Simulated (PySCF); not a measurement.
# C7H7N: runs on many settings, part 2 of 2

PySCF 2.14.0. Atoms count from 0. Earlier steps stand in the parts before.

### 4 Indirect couplings: B97-D/6-31G-J in methanol

The job: settings as JSON, then the geometry in Å.

```
{"job": {"kind": "j", "xc": "B97-D", "basis": "6-31G-J", "solvent": "methanol", "scf": {"damp": 0.1}}, "charge": 0, "multiplicity": 1}
C     -0.749924     2.132711     0.122433
C     -0.205500     0.931842     0.227345
C      1.057189     0.411978     0.873363
C      0.653120    -1.017189     0.417353
C      1.553411    -1.634590    -0.512765
N      2.270187    -2.102737    -1.271454
C     -0.584228    -0.404963    -0.227976
C     -1.573310    -0.923019    -0.935423
H     -0.281334     3.004076     0.547769
H     -1.682570     2.282656    -0.393487
H      1.978832     0.781181     0.424123
H      1.109758     0.541809     1.953350
H      0.436988    -1.713373     1.231781
H     -1.618505    -1.975550    -1.159788
H     -2.368529    -0.306845    -1.318534
```

With the program's defaults for keys left out, this is: B97-D/6-31G-J indirect spin-spin coupling, non-relativistic, IEF-PCM methanol.

The program printed:

```text
damping 0.10 in the first 6 cycles
final grid: 127056 points
cycle   1  E = -325.2667352382  dE =  1.053e+00  |g| = 5.602e-01  |ddm| = 4.220e+00
cycle   2  E = -325.1253825827  dE =  1.414e-01  |g| = 9.762e-01  |ddm| = 1.671e+00
cycle   3  E = -324.4000661767  dE =  7.253e-01  |g| = 1.990e+00  |ddm| = 2.554e+00
cycle   4  E = -320.5236983466  dE =  3.876e+00  |g| = 3.498e+00  |ddm| = 1.086e+01
cycle   5  E = -313.8145365860  dE =  6.709e+00  |g| = 5.779e+00  |ddm| = 4.333e+01
cycle   6  E = -287.3725082022  dE =  2.644e+01  |g| = 8.835e+00  |ddm| = 4.376e+01
cycle   7  E = -268.2703446504  dE =  1.910e+01  |g| = 8.216e+00  |ddm| = 6.946e+01
cycle   8  E = -310.3574585311  dE = -4.209e+01  |g| = 5.800e+00  |ddm| = 7.051e+01
cycle   9  E = -322.0140285129  dE = -1.166e+01  |g| = 2.936e+00  |ddm| = 1.524e+01
cycle  10  E = -318.5442715352  dE =  3.470e+00  |g| = 3.882e+00  |ddm| = 1.189e+01
cycle  11  E = -324.9995910714  dE = -6.455e+00  |g| = 1.141e+00  |ddm| = 1.046e+01
cycle  12  E = -325.0759533436  dE = -7.636e-02  |g| = 1.051e+00  |ddm| = 2.235e+00
cycle  13  E = -325.3126473124  dE = -2.367e-01  |g| = 3.647e-01  |ddm| = 1.209e+00
cycle  14  E = -325.3446915969  dE = -3.204e-02  |g| = 6.830e-02  |ddm| = 4.522e-01
cycle  15  E = -325.3453260013  dE = -6.344e-04  |g| = 4.324e-02  |ddm| = 9.937e-02
cycle  16  E = -325.3457902664  dE = -4.643e-04  |g| = 1.980e-02  |ddm| = 6.148e-02
cycle  17  E = -325.3458868752  dE = -9.661e-05  |g| = 2.488e-03  |ddm| = 1.803e-02
cycle  18  E = -325.3458882950  dE = -1.420e-06  |g| = 9.723e-04  |ddm| = 4.833e-03
cycle  19  E = -325.3458885233  dE = -2.284e-07  |g| = 3.961e-04  |ddm| = 1.454e-03
cycle  20  E = -325.3458885625  dE = -3.913e-08  |g| = 8.128e-05  |ddm| = 5.053e-04
cycle  21  E = -325.3458885639  dE = -1.451e-09  |g| = 2.645e-05  |ddm| = 1.002e-04
cycle  22  E = -325.3458885641  dE = -1.774e-10  |g| = 3.990e-06  |ddm| = 3.517e-05
converged SCF energy = -325.3458885641

Indirect spin-spin couplings (Hz)
  i      j    bonds     total        FC       PSO       DSO        SD
  0 C    1 C    1     76.847    85.406    -8.771     0.211         -
  0 C    2 C    2     -0.170     0.226    -0.346    -0.049         -
  0 C    3 C    3      8.725     8.773     0.037    -0.084         -
  0 C    6 C    2     -1.862    -2.088     0.261    -0.035         -
  0 C    7 C    3      3.258     3.073     0.220    -0.035         -
  0 C    8 H    1    155.537   154.392     0.427     0.719         -
  0 C    9 H    1    153.833   152.683     0.417     0.733         -
  0 C   10 H    3      4.573     4.813    -0.054    -0.186         -
  0 C   11 H    3      4.424     4.672    -0.056    -0.191         -
  0 C   12 H    4     -1.010    -0.812     0.162    -0.359         -
  0 C   13 H    4     -2.491    -2.344     0.197    -0.344         -
  0 C   14 H    4     -1.926    -1.861    -0.127     0.062         -
  1 C    2 C    1     34.667    34.644    -0.243     0.266         -
  1 C    3 C    2     -4.978    -4.932    -0.134     0.088         -
  1 C    4 C    3      4.855     4.818     0.044    -0.007         -
  1 C    6 C    1     46.655    48.403    -2.061     0.313         -
  1 C    7 C    2     -2.173    -2.316     0.182    -0.039         -
  1 C    8 H    2     -3.765    -1.870    -1.530    -0.365         -
  1 C    9 H    2     -3.864    -1.897    -1.613    -0.353         -
  1 C   10 H    2     -8.449    -8.584     0.180    -0.044         -
  1 C   11 H    2     -7.869    -7.974     0.175    -0.070         -
  1 C   12 H    3      3.866     4.115     0.013    -0.262         -
  1 C   13 H    3     13.799    14.114     0.098    -0.412         -
  1 C   14 H    3      8.939     9.069    -0.124    -0.006         -
  2 C    3 C    1     28.343    27.039     1.044     0.260         -
  2 C    4 C    2     -3.953    -3.835    -0.165     0.047         -
  2 C    5 N    3     -1.026    -0.937    -0.109     0.025    -0.003
  2 C    6 C    2     -6.841    -6.893    -0.019     0.071         -
  2 C    7 C    3      6.387     6.396     0.086    -0.095         -
  2 C    8 H    3      8.303     8.366    -0.041    -0.023         -
  2 C    9 H    3     12.935    13.331     0.049    -0.445         -
  2 C   10 H    1    134.655   132.972     0.684     0.999         -
  2 C   11 H    1    136.320   134.666     0.688     0.966         -
  2 C   12 H    2     -4.973    -5.205     0.344    -0.112         -
  2 C   13 H    4     -0.747    -0.593     0.184    -0.337         -
  2 C   14 H    4     -1.170    -0.990     0.161    -0.341         -
  3 C    4 C    1     63.380    65.092    -2.019     0.307         -
  3 C    5 N    2      4.782     4.308     0.502     0.055    -0.084
  3 C    6 C    1     32.455    32.028     0.123     0.304         -
  3 C    7 C    2     -1.063    -0.761    -0.272    -0.030         -
  3 C    8 H    4     -0.820    -0.678     0.158    -0.300         -
  3 C    9 H    4     -1.058    -0.891     0.141    -0.307         -
  3 C   10 H    2     -4.995    -5.212     0.280    -0.062         -
  3 C   11 H    2     -3.642    -3.873     0.295    -0.064         -
  3 C   12 H    1    141.685   139.792     0.699     1.194         -
  3 C   13 H    3      8.744     8.763    -0.051     0.032         -
  3 C   14 H    3     13.148    13.489     0.066    -0.406         -
  4 C    5 N    1    -10.480    -7.423     1.895    -0.040    -4.912
  4 C    6 C    2     -6.794    -6.658    -0.209     0.073         -
  4 C    7 C    3      2.958     2.921     0.028     0.009         -
  4 C    8 H    5      0.467     0.566     0.083    -0.181         -
  4 C    9 H    5      0.475     0.579     0.080    -0.184         -
  4 C   10 H    3      7.420     7.232    -0.100     0.288         -
  4 C   11 H    3      4.242     4.368     0.111    -0.237         -
  4 C   12 H    2    -11.575   -11.524    -0.086     0.036         -
  4 C   13 H    4     -1.969    -2.058    -0.077     0.167         -
  4 C   14 H    4     -2.699    -2.557     0.087    -0.229         -
  5 N    6 C    3     -0.990    -0.906    -0.095     0.020    -0.009
  5 N   12 H    3     -1.630    -1.698    -0.166     0.187     0.047
  6 C    7 C    1     76.839    85.409    -8.789     0.219         -
  6 C    8 H    3     15.677    15.971     0.118    -0.413         -
  6 C    9 H    3     10.053    10.146    -0.107     0.014         -
  6 C   10 H    3      4.573     4.816     0.025    -0.267         -
  6 C   11 H    3      4.574     4.832     0.034    -0.292         -
  6 C   12 H    2     -8.827    -9.062     0.238    -0.003         -
  6 C   13 H    2     -5.366    -3.484    -1.544    -0.338         -
  6 C   14 H    2     -2.222    -0.297    -1.592    -0.333         -
  7 C    8 H    4     -2.454    -2.304     0.195    -0.345         -
  7 C    9 H    4     -1.892    -1.827    -0.133     0.068         -
  7 C   10 H    4     -0.408    -0.205     0.168    -0.371         -
  7 C   11 H    4     -0.449    -0.238     0.169    -0.380         -
  7 C   12 H    3      4.123     4.318    -0.027    -0.168         -
  7 C   13 H    1    156.017   154.921     0.353     0.743         -
  7 C   14 H    1    155.552   154.470     0.341     0.741         -
  8 H    9 H    2     -5.472    -3.679     1.554    -3.347         -
  8 H   10 H    4     -3.195    -3.100    -0.106     0.011         -
  8 H   11 H    4     -3.092    -2.994    -0.107     0.008         -
  8 H   12 H    5      0.152     0.832     0.529    -1.209         -
  8 H   13 H    5      0.723     1.593     0.546    -1.416         -
  8 H   14 H    5      0.803     1.474     0.322    -0.993         -
  9 H   10 H    4     -4.658    -3.644     0.514    -1.527         -
  9 H   11 H    4     -4.559    -3.527     0.525    -1.557         -
  9 H   13 H    5      0.833     1.495     0.318    -0.980         -
  9 H   14 H    5      2.239     1.435    -0.682     1.487         -
 10 H   11 H    2    -18.798   -17.812     1.093    -2.079         -
 10 H   12 H    3      4.556     5.727     0.932    -2.103         -
 11 H   12 H    3      9.974     9.759    -0.108     0.322         -
 12 H   13 H    4     -2.986    -2.966    -0.093     0.073         -
 12 H   14 H    4     -4.502    -3.538     0.543    -1.507         -
 13 H   14 H    2     -6.218    -4.448     1.519    -3.289         -
```

Wall time 30 s (1 thread of Arm Neoverse N1, shared host); peak memory 0.66 GiB.

Key values: J(C7,H13) 156.0 Hz, J(C7,H14) 155.6 Hz, J(C0,H8) 155.5 Hz.

### 5 NMR shieldings: PBE0/cc-pVDZ

Settings changed since step 4:

```diff
@@ -1,2 +1,2 @@
-{"job": {"kind": "j", "xc": "B97-D", "basis": "6-31G-J", "solvent": "methanol", "scf": {"damp": 0.1}}, "charge": 0, "multiplicity": 1}
+{"job": {"kind": "nmr", "xc": "PBE0", "basis": "cc-pVDZ", "pop": true, "grid": 4, "scf": {"aux": "def2-universal-jkfit"}}, "charge": 0, "multiplicity": 1}
 C     -0.749924     2.132711     0.122433
```

Method: GIAO PBE0/cc-pVDZ NMR shielding, non-relativistic, gas phase.

The program printed:

```text
final grid: 338088 points
cycle   1  E = -325.1875044237  dE =  1.340e+00  |g| = 4.808e-01  |ddm| = 7.890e+00
cycle   2  E = -325.0458466428  dE =  1.417e-01  |g| = 9.403e-01  |ddm| = 1.940e+00
cycle   3  E = -325.2435730750  dE = -1.977e-01  |g| = 1.432e-01  |ddm| = 1.241e+00
cycle   4  E = -325.2486708274  dE = -5.098e-03  |g| = 3.216e-02  |ddm| = 2.884e-01
cycle   5  E = -325.2488876586  dE = -2.168e-04  |g| = 1.411e-02  |ddm| = 6.784e-02
cycle   6  E = -325.2489333205  dE = -4.566e-05  |g| = 4.141e-03  |ddm| = 2.395e-02
cycle   7  E = -325.2489377491  dE = -4.429e-06  |g| = 6.426e-04  |ddm| = 6.866e-03
cycle   8  E = -325.2489378461  dE = -9.696e-08  |g| = 1.830e-04  |ddm| = 1.296e-03
cycle   9  E = -325.2489378537  dE = -7.647e-09  |g| = 5.283e-05  |ddm| = 3.414e-04
cycle  10  E = -325.2489378543  dE = -5.714e-10  |g| = 2.075e-05  |ddm| = 1.030e-04
converged SCF energy = -325.2489378543

GIAO shielding tensors (ppm)
atom      isotropic    diamagn.    paramagn.     s11        s22        s33       span
  0 C       89.997     261.890    -171.893     -9.392     95.029    184.355    193.747
  1 C       53.859     248.843    -194.984    -46.178     61.040    146.715    192.894
  2 C      165.317     253.522     -88.206    152.756    158.706    184.488     31.731
  3 C      171.386     253.512     -82.126    160.493    171.703    181.963     21.470
  4 C       84.161     262.853    -178.692    -24.166    -16.440    293.089    317.256
  5 N        2.106     342.614    -340.508   -143.907   -137.298    287.524    431.431
  6 C       54.307     247.938    -193.631    -43.153     64.464    141.610    184.762
  7 C       88.762     263.271    -174.510    -10.442     90.480    186.247    196.689
  8 H       26.606      30.842      -4.236     23.766     25.748     30.305      6.539
  9 H       26.125      33.289      -7.164     23.490     25.142     29.743      6.253
 10 H       28.861      30.559      -1.699     25.642     28.369     32.571      6.929
 11 H       28.851      29.510      -0.659     25.585     27.547     33.423      7.838
 12 H       28.517      29.364      -0.847     25.256     27.437     32.858      7.602
 13 H       26.373      31.771      -5.398     23.429     25.504     30.186      6.756
 14 H       26.045      33.173      -7.128     23.694     25.088     29.355      5.661
```

Wall time 68 s (1 thread of Arm Neoverse N1, shared host); peak memory 0.84 GiB.

The references, computed at this level on geometries of the same kind, shield at (ppm): 1H TMS 31.75, 13C TMS 199.1, 15N NH3 275.3. Their shielding less the atom's gives the shift. The references are single molecules in the gas phase, so shifts against H2O, NH3, PH3, H3PO4 or CFCl3 are not on the usual liquid scales and can be off by tens of ppm.

```csv
atoms,environment,σ (ppm),δ (ppm)
C1,fully substituted alkene carbon,53.9,145.3
C6,fully substituted alkene carbon,54.3,144.8
C4,nitrile carbon,84.2,115.0
C7,terminal =CH2 carbon,88.8,110.4
C0,terminal =CH2 carbon,90.0,109.1
C2,allylic sp3 CH2,165.3,33.8
C3,allylic sp3 CH,171.4,27.7
H14,hydrogen on a terminal =CH2 carbon,26.05,5.70
H9,hydrogen on a terminal =CH2 carbon,26.12,5.62
H13,hydrogen on a terminal =CH2 carbon,26.37,5.37
H8,hydrogen on a terminal =CH2 carbon,26.61,5.14
H12,hydrogen on an allylic sp3 CH,28.52,3.23
H11,hydrogen on an allylic sp3 CH2,28.85,2.90
H10,hydrogen on an allylic sp3 CH2,28.86,2.89
N5,nitrile nitrogen,2.1,273.1
```

The run also stored atomic charges by several schemes (e):

```csv
atoms,Mulliken,IAO,Hirshfeld,ESP fit
C0,0.00,-0.32,-0.10,-0.58
C1,-0.20,0.01,0.00,0.26
C2,0.12,-0.27,-0.05,-0.30
C3,-0.17,-0.17,0.00,-0.13
C4,0.01,0.13,0.07,0.34
N5,-0.13,-0.24,-0.22,-0.43
C6,-0.03,0.02,0.01,0.09
C7,0.03,-0.31,-0.09,-0.48
```

Mayer bond orders: C0–C1 2.04, C1–C2 1.06, C2–C3 1.03, C3–C4 1.00, C4–N5 3.19, C3–C6 0.96, C6–C7 2.04, C6–C1 1.02.

Ring of atoms C1, C2, C3, C6: NICS(0) 4.5, NICS(1) -1.4, NICS(1)zz 1.8 ppm (means of both faces).

### 6 NMR shieldings: BHandHLYP/pcSseg-1

Settings changed since step 5:

```diff
@@ -1,2 +1,2 @@
-{"job": {"kind": "nmr", "xc": "PBE0", "basis": "cc-pVDZ", "pop": true, "grid": 4, "scf": {"aux": "def2-universal-jkfit"}}, "charge": 0, "multiplicity": 1}
+{"job": {"kind": "nmr", "xc": "BHandHLYP", "basis": "pcSseg-1", "pop": true, "scf": {"guess": "sap"}}, "charge": 0, "multiplicity": 1}
 C     -0.749924     2.132711     0.122433
```

Method: GIAO BHandHLYP/pcSseg-1 NMR shielding, non-relativistic, gas phase.

The program printed:

```text
final grid: 127056 points
cycle   1  E = -259.8262740383  dE =  5.787e+01  |g| = 1.219e+01  |ddm| = 6.899e+01
cycle   2  E = -247.3814629133  dE =  1.244e+01  |g| = 1.458e+01  |ddm| = 6.965e+01
cycle   3  E = -303.8129106086  dE = -5.643e+01  |g| = 6.858e+00  |ddm| = 1.484e+01
cycle   4  E = -300.6066480618  dE =  3.206e+00  |g| = 8.638e+00  |ddm| = 3.910e+01
cycle   5  E = -318.4254592327  dE = -1.782e+01  |g| = 4.655e+00  |ddm| = 3.833e+01
cycle   6  E = -324.4868616306  dE = -6.061e+00  |g| = 1.720e+00  |ddm| = 3.540e+00
cycle   7  E = -325.1088821798  dE = -6.220e-01  |g| = 1.035e+00  |ddm| = 2.388e+00
cycle   8  E = -325.3463898321  dE = -2.375e-01  |g| = 3.307e-01  |ddm| = 1.141e+00
cycle   9  E = -325.3714677423  dE = -2.508e-02  |g| = 1.300e-01  |ddm| = 3.141e-01
cycle  10  E = -325.3748737625  dE = -3.406e-03  |g| = 3.320e-02  |ddm| = 1.263e-01
cycle  11  E = -325.3750785371  dE = -2.048e-04  |g| = 1.853e-02  |ddm| = 3.375e-02
cycle  12  E = -325.3751519053  dE = -7.337e-05  |g| = 4.153e-03  |ddm| = 1.741e-02
cycle  13  E = -325.3751562984  dE = -4.393e-06  |g| = 1.082e-03  |ddm| = 5.830e-03
cycle  14  E = -325.3751566362  dE = -3.378e-07  |g| = 1.930e-04  |ddm| = 1.661e-03
cycle  15  E = -325.3751566459  dE = -9.719e-09  |g| = 1.077e-04  |ddm| = 2.991e-04
cycle  16  E = -325.3751566493  dE = -3.329e-09  |g| = 3.403e-05  |ddm| = 1.153e-04
cycle  17  E = -325.3751566496  dE = -3.652e-10  |g| = 1.036e-05  |ddm| = 5.217e-05
converged SCF energy = -325.3751566496

GIAO shielding tensors (ppm)
atom      isotropic    diamagn.    paramagn.     s11        s22        s33       span
  0 C       70.937     254.582    -183.645    -42.717     85.283    170.247    212.964
  1 C       33.714     259.319    -225.604    -82.981     48.077    136.047    219.029
  2 C      151.601     248.325     -96.724    139.551    146.134    169.118     29.566
  3 C      161.584     251.627     -90.043    152.933    160.305    171.512     18.579
  4 C       59.626     260.759    -201.133    -63.366    -55.836    298.082    361.448
  5 N      -38.057     340.260    -378.317   -200.935   -194.265    281.029    481.964
  6 C       33.555     258.186    -224.631    -80.413     50.060    131.017    211.430
  7 C       69.037     255.519    -186.482    -44.720     79.647    172.184    216.905
  8 H       26.598      29.812      -3.214     23.632     25.381     30.779      7.147
  9 H       26.117      31.248      -5.131     23.410     24.815     30.126      6.716
 10 H       28.975      29.750      -0.774     25.621     28.295     33.010      7.390
 11 H       28.899      29.490      -0.591     25.437     27.461     33.800      8.363
 12 H       28.656      28.992      -0.336     25.130     27.397     33.441      8.311
 13 H       26.354      30.417      -4.063     23.319     25.170     30.574      7.255
 14 H       26.018      31.284      -5.266     23.617     24.762     29.674      6.057
```

Run time: 46 s. Hardware: 1 thread of Arm Neoverse N1, shared host; peak memory 0.8 GiB.

Key values: δ C6 153.0, C1 152.9, C4 127.0, C7 117.5, H14 5.88, H9 5.78 ppm.

### 7 Run by run: spin-spin couplings

Couplings (Hz), with basis size and wall time:

```csv
run,C7–H13,C0–H8,C7–H14,C0–H9,C3–H12,C2–H10,C2–H11,functions,time
X3LYP/aug-cc-pVDZ,173.5,171.6,170.1,168.6,158.5,147.2,145.9,247,99 s
B97-D/6-31G-J in methanol,156.0,155.5,155.6,153.8,141.7,134.7,136.3,124,30 s
```

### 8 Run by run: NMR shifts

Shifts (ppm) of some atoms, chosen among heavy atoms and hydrogens apart, with basis size and wall time:

```csv
run,C1,C6,C4,C7,H14,H13,N5,functions,time
PBE0/cc-pVDZ,145.3,144.8,115.0,110.4,5.70,5.37,273.1,147,68 s
BHandHLYP/pcSseg-1,152.9,153.0,127.0,117.5,5.88,5.54,305.2,171,46 s
```

### 9 Summary of results

What follows sums up all 2 parts.

| quantity | value |
| --- | --- |
| largest coupling of the table (X3LYP/aug-cc-pVDZ) | 1J(C,H) C7–H13, 173.5 Hz |
| 13C shifts against TMS (PBE0/cc-pVDZ) | 145.3, 144.8, 115.0, 110.4, 109.1, 33.8, 27.7 ppm |
| 1H shifts against TMS (PBE0/cc-pVDZ) | 5.70, 5.62, 5.37, 5.14, 3.23, 2.90, 2.89 ppm |
| 15N shifts against NH3 (PBE0/cc-pVDZ) | 273.1 ppm |
| range of J(C7,H13), mean over like pairs | 156.0 to 173.5 Hz |
| range of the shift of N5 | 273.1 to 305.2 ppm |
| property runs in this session | 5, of which 0 failed and 1 gave unsound results |

Single values in the summary come from the first run of each kind that ended normally (X3LYP/aug-cc-pVDZ; PBE0/cc-pVDZ), which need not be the best level. Of the pairs tabulated at X3LYP/aug-cc-pVDZ, C7–H13 couples most strongly (173.5 Hz; Fermi contact 172.6 Hz). Couplings across rotatable bonds belong to this one conformer; where others are populated, the observed values are averages. At PBE0/cc-pVDZ: Shielding is most anisotropic at N5 (span 431 ppm, paramagnetic term -341 ppm). The coupling C7–H13, as a mean over pairs of its kind, runs from 156.0 Hz (B97-D/6-31G-J in methanol) to 173.5 Hz (X3LYP/aug-cc-pVDZ). In ppm, N5 moves most: its shift spreads over 32.0 ppm, from 273.1 (PBE0/cc-pVDZ) to 305.2 (BHandHLYP/pcSseg-1). Couplings from bases without tight functions are rough.
